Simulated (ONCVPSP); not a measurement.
# An ONCV potential for Cs, from input to tests

Do these settings give a usable potential? It is generated, then checked for transferability, scattering, ghosts and hardness.

The numbers are computed with ONCVPSP 4.0.1.1 (patched build) (PBEsol, scalar-relativistic, spin-unpolarised reference atom).

### 1 Starting point

Typed settings, in words:

* element: caesium (Cs, Z = 55)
* type: optimised norm-conserving Vanderbilt (ONCV)
* frozen core: [Kr] 4d10
* valence charge: 9
* reference configuration: 5s2 5p6 6s0.5 (charge +0.5)
* partial waves: 5s+6s: rc 2.55 bohr, ncon 4, nbas 7, qcut 6 1/bohr, 2 projectors; 5p: rc 2.00 bohr, ncon 4, nbas 8, qcut 3.6 1/bohr, 3 projectors, debl 0.8 Ha; d scattering state at 0.09 Ha: rc 2.30 bohr, ncon 3, nbas 6, qcut 4.2 1/bohr, 2 projectors, debl 2.4 Ha
* local potential: polynomial inside 1.35 bohr (lpopt 3, dvloc0 1 Ha)
* core correction: Teter function, fcfact 5.75, rcfact 1.1

### 2 The generation run

Contents of Cs.dat:

```
# ATOM AND REFERENCE CONFIGURATION
# atsym  z   nc   nv     iexc    psfile
  Cs 55.00    9    3  -116133      upf
#
#   n    l    f
    1    0    2.00
    2    0    2.00
    2    1    6.00
    3    0    2.00
    3    1    6.00
    3    2   10.00
    4    0    2.00
    4    1    6.00
    4    2   10.00
    5    0    2.00
    5    1    6.00
    6    0    0.50
#
# PSEUDOPOTENTIAL AND OPTIMIZATION
# lmax
    2
#
#   l,   rc,      ep,       ncon, nbas, qcut
    0    2.55    0.00    4    7    6.00
    1    2.00    0.00    4    8    3.60
    2    2.30    0.09    3    6    4.20
#
# LOCAL POTENTIAL
# lloc, lpopt,  rc(5),   dvloc0
    4    3    1.35    1.00
#
# VANDERBILT-KLEINMAN-BYLANDER PROJECTORs
# l, nproj, debl
    0    2    3.50
    1    3    0.80
    2    2    2.40
#
# MODEL CORE CHARGE
# icmod, fcfact, rcfact
    3    5.75    1.10
#
# LOG DERIVATIVE ANALYSIS
# epsh1, epsh2, depsh
   -3.00    5.00    0.02
#
# OUTPUT GRID
# rlmax, drl
    6.00    0.01
#
# TEST CONFIGURATIONS
# ncnf
    4
# nvcnf
#   n    l    f
    3
    5    0    2.00
    5    1    6.00
    6    0    1.00
#
    3
    5    0    2.00
    5    1    6.00
    6    0    0.00
#
    4
    5    0    2.00
    5    1    6.00
    6    0    0.00
    6    1    1.00
#
    3
    5    0    2.00
    5    1    5.00
    6    0    1.00
#
```

Command:

```
$ oncvpsp.x < Cs.dat > Cs.out
```

The output, Cs.out (without the consistency checks and plot data):

```text
ONCVPSP  (Optimized Norm-Conservinng Vanderbilt PSeudopotential)
scalar-relativistic version 4.0.1.1, modified

#   n    l    f        energy (Ha)
    1    0    2.00    -1.3150910E+03
    2    0    2.00    -2.0637227E+02
    2    1    6.00    -1.8516071E+02
    3    0    2.00    -4.2966855E+01
    3    1    6.00    -3.6141942E+01
    3    2   10.00    -2.6118653E+01
    4    0    2.00    -8.1749539E+00
    4    1    6.00    -5.9923253E+00
    4    2   10.00    -2.8163131E+00
    5    0    2.00    -1.0735772E+00
    5    1    6.00    -5.8624892E-01
    6    0    0.50    -1.3835641E-01

Reference configufation results
  iterations    27
  all-electron total energy (Ha)   -7.78375150D+03

Begin loop to  construct optimized pseudo wave functions
and semi-local pseudopoentials for all angular momenta

Calculating optimized projector #   1

 for l=   0

    Fraction of norm inside rc  0.906869
    Optimizing pswf for qcut=   6.00 a_B^-1,  ecut=  17.97 Ha
    Residual kinetic energy error=  4.50D-08 Ha

    Energy error per electron        Cutoff
         Ha          eV             Ha
         0.01000     0.27211        7.30
         0.00100     0.02721        9.99
         0.00010     0.00272       12.18
         0.00001     0.00027       14.00

Calculating optimized projector #   2

 for l=   0

    Fraction of norm inside rc  0.046055
    Optimizing pswf for qcut=   6.00 a_B^-1,  ecut=  17.97 Ha
    Residual kinetic energy error=  6.77D-09 Ha

    Energy error per electron        Cutoff
         Ha          eV             Ha
         0.01000     0.27211        4.89
         0.00100     0.02721        8.28
         0.00010     0.00272       10.90
         0.00001     0.00027       13.13

   Wellstate for l =  1  n =  6
     eigenvalue =   0.2138
     asymptotic potential =   0.7138
     half-point radius =  5.1354

   Wellstate for l =  1  n =  7
     eigenvalue =   1.0138
     asymptotic potential =   1.5138
     half-point radius =  5.1673

Calculating optimized projector #   1

 for l=   1

    Fraction of norm inside rc  0.510463
    Optimizing pswf for qcut=   3.61 a_B^-1,  ecut=   6.52 Ha
    Residual kinetic energy error=  4.48D-03 Ha

    Energy error per electron        Cutoff
         Ha          eV             Ha
         0.01000     0.27211        3.10
         0.00100     0.02721       24.16
         0.00010     0.00272       48.38
         0.00001     0.00027       57.24

Calculating optimized projector #   2

 for l=   1

    Fraction of norm inside rc  0.126325
    Optimizing pswf for qcut=   3.61 a_B^-1,  ecut=   6.52 Ha
    Residual kinetic energy error=  2.57D-03 Ha

    Energy error per electron        Cutoff
         Ha          eV             Ha
         0.01000     0.27211        2.88
         0.00100     0.02721        8.48
         0.00010     0.00272       30.57
         0.00001     0.00027       65.82

Calculating optimized projector #   3

 for l=   1

    Fraction of norm inside rc  0.088819
    Optimizing pswf for qcut=   3.61 a_B^-1,  ecut=   6.52 Ha
    Residual kinetic energy error=  4.57D-03 Ha

    Energy error per electron        Cutoff
         Ha          eV             Ha
         0.01000     0.27211        4.01
         0.00100     0.02721        9.62
         0.00010     0.00272       28.73
         0.00001     0.00027       61.98

WARNING wellstate: moderately localized bound state found for n= 5 l=  2
WARNING scattering state with energy  0.05000000
WARNING will be used for the first projector

   Wellstate for l =  2  n =  5
     eigenvalue =   0.0500
     asymptotic potential =   0.5500
     half-point radius =  3.7525

   Wellstate for l =  2  n =  7
     eigenvalue =   2.4500
     asymptotic potential =   2.9500
     half-point radius =  4.0351

Calculating optimized projector #   1

 for l=   2

    Fraction of norm inside rc  0.359913
    Optimizing pswf for qcut=   4.20 a_B^-1,  ecut=   8.82 Ha
    Residual kinetic energy error=  6.49D-06 Ha

    Energy error per electron        Cutoff
         Ha          eV             Ha
         0.01000     0.27211        3.21
         0.00100     0.02721        4.52
         0.00010     0.00272        5.80
         0.00001     0.00027        7.64

Calculating optimized projector #   2

 for l=   2

    Fraction of norm inside rc  0.145642
    Optimizing pswf for qcut=   4.20 a_B^-1,  ecut=   8.82 Ha
    Residual kinetic energy error=  1.50D-04 Ha

    Energy error per electron        Cutoff
         Ha          eV             Ha
         0.01000     0.27211        5.34
         0.00100     0.02721        6.75
         0.00010     0.00272        9.19
         0.00001     0.00027       32.59

Construct Vanderbilt / Kleinmman-Bylander projectors

B matrix Hermiticity error, ll=   0
   1   2    4.5546E-05

  Orthonormal projector coefficients  7.0135E+00  7.1839E-01

B matrix Hermiticity error, ll=   1
   1   2    5.6629E-05
   1   3   -1.1223E-04
   2   3    3.4306E-05

  Orthonormal projector coefficients -1.2803E+02  6.0319E+00  1.3149E+00

B matrix Hermiticity error, ll=   2
   1   2   -1.5259E-04

  Orthonormal projector coefficients  3.5141E+00  4.0187E-01

Model core correction analysis
  based on d2Exc/dn_idn_j

d2excae - all-electron derivatives

   -2.408153D-02   -2.047928D-02   -1.821140D-03
   -2.047934D-02   -2.079519D-02   -3.910994D-03
   -1.817409D-03   -3.897979D-03   -4.600998D-02

d2excps - pseudofunction derivatives with no core correction

   -3.184556D-02   -2.479549D-02   -2.507805D-03
   -2.479643D-02   -2.305423D-02   -4.312178D-03
   -2.504234D-03   -4.299185D-03   -4.607783D-02

rms 2nd derivative error    3.398041E-03

rmatch, rhocmatch    1.3446    2.1535

Teter function model core charge with specified parameters

d2excps - pseudofunction derivatives with core correction

   -2.683094D-02   -2.198809D-02   -2.072614D-03
   -2.198844D-02   -2.156220D-02   -4.056869D-03
   -2.068933D-03   -4.043851D-03   -4.604027D-02

rms 2nd derivative error    1.195892E-03

Pseudoatom total energy  -20.270365

Diagnostic tests using Vanderbilt-Kleinman-Bylander pseudopotentials
  1 or more projectors used as specified by nproj input data

   l    rcore       rmatch      e in        delta e   norm test  slope test

   0   2.5501920   2.6276214  -1.0735772  -0.0000002   1.0000752   1.0000747
   0   2.5501920   2.6276214  -0.1383564   0.0000007   1.0000196   1.0000177

   1   2.0074912   2.0684430  -0.5862489  -0.0000027   1.0000581   1.0000738
   1   2.0074912   2.0684430   0.2137511   0.0000004   1.0001669   1.0001669
   1   2.0074912   2.0684430   1.0137511   0.0000005   1.0002381   1.0002381

   2   2.3036008   2.3735431   0.0500000   0.0000074   1.0000587   1.0000587
   2   2.3036008   2.3735431   2.4500000  -0.0000372   1.0002814   1.0002814

 Testing for bound ghosts
   n   l    E NL Schr. Eq   E Basis Diag.   E Cutoff

   1   0       -1.073577       -1.073573     29.19
   2   0       -0.138356       -0.105418     29.19

       1                      -82.136266     97.83  WARNING - GHOST(-)
   2   1       -0.586252       -0.585438     97.83

   3   2       -0.080558       -0.053182     34.40

 Testing for highly-localized positive-energy ghosts
       l    <radius>/rc     E Basis Diag.   E Cutoff

       0        0.327736        0.929455     29.19  WARNING - GHOST(+)

Test configuration 0

   n   l     f        eae           eps        diff
   1   0  2.0000-1315.09095842
   2   0  2.0000 -206.37227062
   2   1  6.0000 -185.16070980
   3   0  2.0000  -42.96685508
   3   1  6.0000  -36.14194173
   3   2 10.0000  -26.11865282
   4   0  2.0000   -8.17495392
   4   1  6.0000   -5.99232528
   4   2 10.0000   -2.81631307
   5   0  2.0000   -1.07357716   -1.07357740   -2.37D-07
   5   1  6.0000   -0.58624892   -0.58625160   -2.68D-06
   6   0  0.5000   -0.13835641   -0.13835571    6.94D-07

    Total energies and differences
      AE_ref= -7.78375150D+03  AE_tst= -7.78375150D+03  dif=  0.00D+00
      PS_ref= -2.02703649D+01  PS_tst= -2.02703649D+01  dif=  0.00D+00
      PSP excitation error=  0.00D+00

Test configuration 1

   n   l     f        eae           eps        diff
   1   0  2.0000-1315.00130666
   2   0  2.0000 -206.28264581
   2   1  6.0000 -185.07109063
   3   0  2.0000  -42.87723648
   3   1  6.0000  -36.05232421
   3   2 10.0000  -26.02903261
   4   0  2.0000   -8.08542027
   4   1  6.0000   -5.90280922
   4   2 10.0000   -2.72683965
   5   0  2.0000   -0.98445606   -0.98444448    1.16D-05
   5   1  6.0000   -0.49778437   -0.49778752   -3.14D-06
   6   0  1.0000   -0.07657746   -0.07657753   -6.69D-08

    Total energies and differences
      AE_ref= -7.78375150D+03  AE_tst= -7.78380505D+03  dif= -5.36D-02
      PS_ref= -2.02703649D+01  PS_tst= -2.03239222D+01  dif= -5.36D-02
      PSP excitation error=  2.73D-06

Test configuration 2

   n   l     f        eae           eps        diff
   1   0  2.0000-1315.19361117
   2   0  2.0000 -206.47489059
   2   1  6.0000 -185.26331762
   3   0  2.0000  -43.06947307
   3   1  6.0000  -36.24455753
   3   2 10.0000  -26.22127322
   4   0  2.0000   -8.27743692
   4   1  6.0000   -6.09477913
   4   2 10.0000   -2.91869913
   5   0  2.0000   -1.17532726   -1.17534379   -1.65D-05
   5   1  6.0000   -0.68665490   -0.68665371    1.19D-06

    Total energies and differences
      AE_ref= -7.78375150D+03  AE_tst= -7.78366570D+03  dif=  8.58D-02
      PS_ref= -2.02703649D+01  PS_tst= -2.01845657D+01  dif=  8.58D-02
      PSP excitation error= -2.58D-06

Test configuration 3

   n   l     f        eae           eps        diff
   1   0  2.0000-1315.04886755
   2   0  2.0000 -206.33026384
   2   1  6.0000 -185.11867703
   3   0  2.0000  -42.92492677
   3   1  6.0000  -36.10000987
   3   2 10.0000  -26.07672101
   4   0  2.0000   -8.13305140
   4   1  6.0000   -5.95041443
   4   2 10.0000   -2.77439117
   5   0  2.0000   -1.03181431   -1.03181636   -2.05D-06
   5   1  6.0000   -0.54389062   -0.54388756    3.06D-06
   6   1  1.0000   -0.04699334   -0.04699308    2.63D-07

    Total energies and differences
      AE_ref= -7.78375150D+03  AE_tst= -7.78375536D+03  dif= -3.86D-03
      PS_ref= -2.02703649D+01  PS_tst= -2.02742320D+01  dif= -3.87D-03
      PSP excitation error=  6.10D-06

Test configuration 4

   n   l     f        eae           eps        diff
   1   0  2.0000-1315.39312793
   2   0  2.0000 -206.67143348
   2   1  6.0000 -185.46026513
   3   0  2.0000  -43.26409977
   3   1  6.0000  -36.43922709
   3   2 10.0000  -26.41601622
   4   0  2.0000   -8.46852093
   4   1  6.0000   -6.28544508
   4   2 10.0000   -3.10795929
   5   0  2.0000   -1.33248761   -1.33300789   -5.20D-04
   5   1  5.0000   -0.82619488   -0.82647098   -2.76D-04
   6   0  1.0000   -0.27041316   -0.27042094   -7.79D-06

    Total energies and differences
      AE_ref= -7.78375150D+03  AE_tst= -7.78314749D+03  dif=  6.04D-01
      PS_ref= -2.02703649D+01  PS_tst= -1.96659943D+01  dif=  6.04D-01
      PSP excitation error= -3.64D-04
```

It took 7.3 s on 1 thread of Neoverse-N1, shared host.

The projector energies used in the d channel were 0.050, 2.450 Ha; the program set a typed value aside.

All-electron and pseudo partial waves u(r) = r·R(r), from the program's wave files:

```
r (bohr)    5s AE   5s PS    5p AE   5p PS
   0.128  -0.0002  0.0117   0.0605  0.0093
   0.255   0.2785  0.0353   0.2225  0.0349
   0.382  -0.1590  0.0803  -0.1141  0.0730
   0.510  -0.4534  0.1518  -0.3638  0.1235
   0.638  -0.4015  0.2486  -0.3729  0.1880
   0.765  -0.1452  0.3634  -0.2176  0.2649
   0.893   0.1674  0.4875   0.0061  0.3491
   1.020   0.4446  0.6071   0.2297  0.4318
   1.148   0.6556  0.7125   0.4238  0.5111
   1.275   0.7929  0.7929   0.5738  0.5878
   1.402   0.8673  0.8442   0.6807  0.6629
   1.530   0.8917  0.8651   0.7494  0.7297
   1.658   0.8785  0.8574   0.7853  0.7754
   1.785   0.8400  0.8263   0.7950  0.7928
   1.912   0.7853  0.7779   0.7851  0.7850
   2.040   0.7210  0.7177   0.7606  0.7605
   2.168   0.6529  0.6518   0.7259  0.7259
   2.295   0.5852  0.5849   0.6850  0.6850
   2.422   0.5198  0.5198   0.6403  0.6402
   2.550   0.4578  0.4578   0.5934  0.5934
   2.678   0.4007  0.4007   0.5464  0.5463
   2.805   0.3492  0.3492   0.5006  0.5006
   2.932   0.3030  0.3030   0.4566  0.4566
   3.060   0.2616  0.2616   0.4145  0.4144
   3.188   0.2251  0.2250   0.3749  0.3749
   3.315   0.1933  0.1933   0.3385  0.3385
```

Densities times 4π (e/bohr³); a dash where the program caps the true core:

```
r (bohr)  pseudo valence  true core  model core
   0.128          0.0486          –       12.09
   0.382          0.3091          –       10.02
   0.638          0.8321          –         6.8
   0.893           1.528          –       3.738
   1.148           1.977      6.631       1.613
   1.402           2.079      1.551      0.5211
   1.658           1.852     0.3604      0.1112
   1.912           1.343    0.08649       0.012
   2.168          0.8535    0.02105   8.837e-05
   2.422          0.5131   0.005286   0.0002526
   2.678          0.2984   0.001334   0.0001083
   2.932          0.1726  0.0003447   5.748e-07
   3.188         0.09996  8.913e-05   1.126e-05
```

### 3 Transferability, from the output's test configurations

The tests as a table, with energies relative to 5s2 5p6 6s0.5.

```tsv
valence configuration	charge	ΔE all-electron (eV)	error AE − PS (meV)
5s2 5p6 6s1	0	-1.457	+0.1
5s2 5p6 6s0	+1	2.335	-0.1
5s2 5p6 6s0 6p1	0	-0.105	+0.2
5s2 5p5 6s1	+1	16.436	-9.9
```

### 4 Scattering by logarithmic derivatives

Taken from the files of the generation run. The phase is arctan(r·R′/R) of the radial function R, unwrapped, with energies in Ha. A pole is an energy at which the radial function vanishes at the test radius. The pseudo phase is shifted by a multiple of π to meet the all-electron one at the reference energy. Levels narrower than the energy grid can be missing from the poles. The last column is the largest difference on the grid between −0.5 and +0.5 Ha.

```tsv
channel	radius (bohr)	reference (Ha)	poles AE	poles PS	window around the reference with phases within 0.05 rad (Ha)	largest difference near zero (rad)
s	2.58	-0.14	-0.79, 3.21	-0.79, 0.93, 3.19	below 0.9	0.000
p	2.03	-0.59	1.00	1.00	below 3.6	0.000
d	2.33	0.05	-2.80, 1.58	1.58	-2.7 to 3.4	0.003
```

Phases (rad) along the scan:

```
E (Ha)    d AE    d PS    s AE    s PS
 -2.98   1.307  -1.798   1.335   1.335
 -2.54  -1.804  -1.825   1.292   1.292
 -2.10  -1.852  -1.861   1.210   1.210
 -1.66  -1.911  -1.918   0.956   0.956
 -1.22  -2.009  -2.014  -0.909  -0.909
 -0.78  -2.216  -2.220  -1.578  -1.578
 -0.34  -2.824  -2.827  -1.757  -1.757
  0.10  -3.944  -3.944  -1.948  -1.948
  0.54  -4.409  -4.410  -2.447  -2.449
  0.98  -4.586  -4.587  -3.818  -6.904
  1.42  -4.684  -4.684  -4.364  -7.503
  1.86  -4.757  -4.758  -4.532  -7.674
  2.30  -4.831  -4.831  -4.615  -7.757
  2.74  -4.932  -4.933  -4.669  -7.811
  3.18  -5.139  -5.153  -4.710  -7.853
  3.62  -5.920  -6.128  -4.747  -7.892
  4.06  -7.222  -7.378  -4.788  -7.935
  4.50  -7.558  -7.648  -4.841  -7.997
  4.94  -7.678  -7.758  -4.930  -8.117
```

### 5 Convergence and ghost test

From the same output: the cutoffs (Ha) at which the residual kinetic energy of the hardest occupied pseudo-wave falls to 1 and 0.1 mHa per electron are 24 Ha and 48 Ha.

The program's own ghost test: GHOST(-) flagged for p at -2235.0 eV; GHOST(+) flagged for s at 25.3 eV.

Cutoff (Ha) at which the first wave of each channel reaches a given error (Ha per electron):

```
  error     s     p    d
1.0e-02   7.3   3.1  3.2
3.2e-03   8.7   7.5  3.9
1.0e-03  10.0  24.2  4.5
3.2e-04  11.1  43.1  5.1
1.0e-04  12.2  48.4  5.8
3.2e-05  13.1  52.2  6.7
1.0e-05  14.0  57.2  7.6
```

### 6 Results

| quantity | value |
| --- | --- |
| cutoffs for 1 and 0.1 mHa per electron, occupied waves | 24 Ha and 48 Ha |
| bound ghosts | p at -2235.04 eV |
| GHOST(+) flags | s at 25 eV |
| largest test error (AE − PS) | -9.9 meV, for 5s2 5p5 6s1 |
| largest phase difference near zero energy, channels read | 0.003 rad |
| rms error of d²Exc/dn², without and with the model core | 3.40 and 1.20 mHa |
| projector energies reset by the program | d: 0.050, 2.450 Ha |

A bound ghost (p) makes it unfit for use: electrons can fall into a state that the atom doesn't have. By total energies transferability is good: the largest error is 9.9 meV on 16.4 eV, for 5s2 5p5 6s1. Atomic tests can pass in spite of a ghost, since they solve only for the levels asked. It counts as of middling hardness, with 24 Ha needed at the looser tolerance. At the looser tolerance the 5p wave is the slowest; 5s needs 10 Ha. Near zero energy the phases of the channels with partial waves agree within 0.003 rad. The pseudo curves have a pole with no partner nearby in the atom's: s at 0.93 Ha. At positive energy that is a spurious or a displaced resonance. The program also flags highly localised states, GHOST(+) (s).
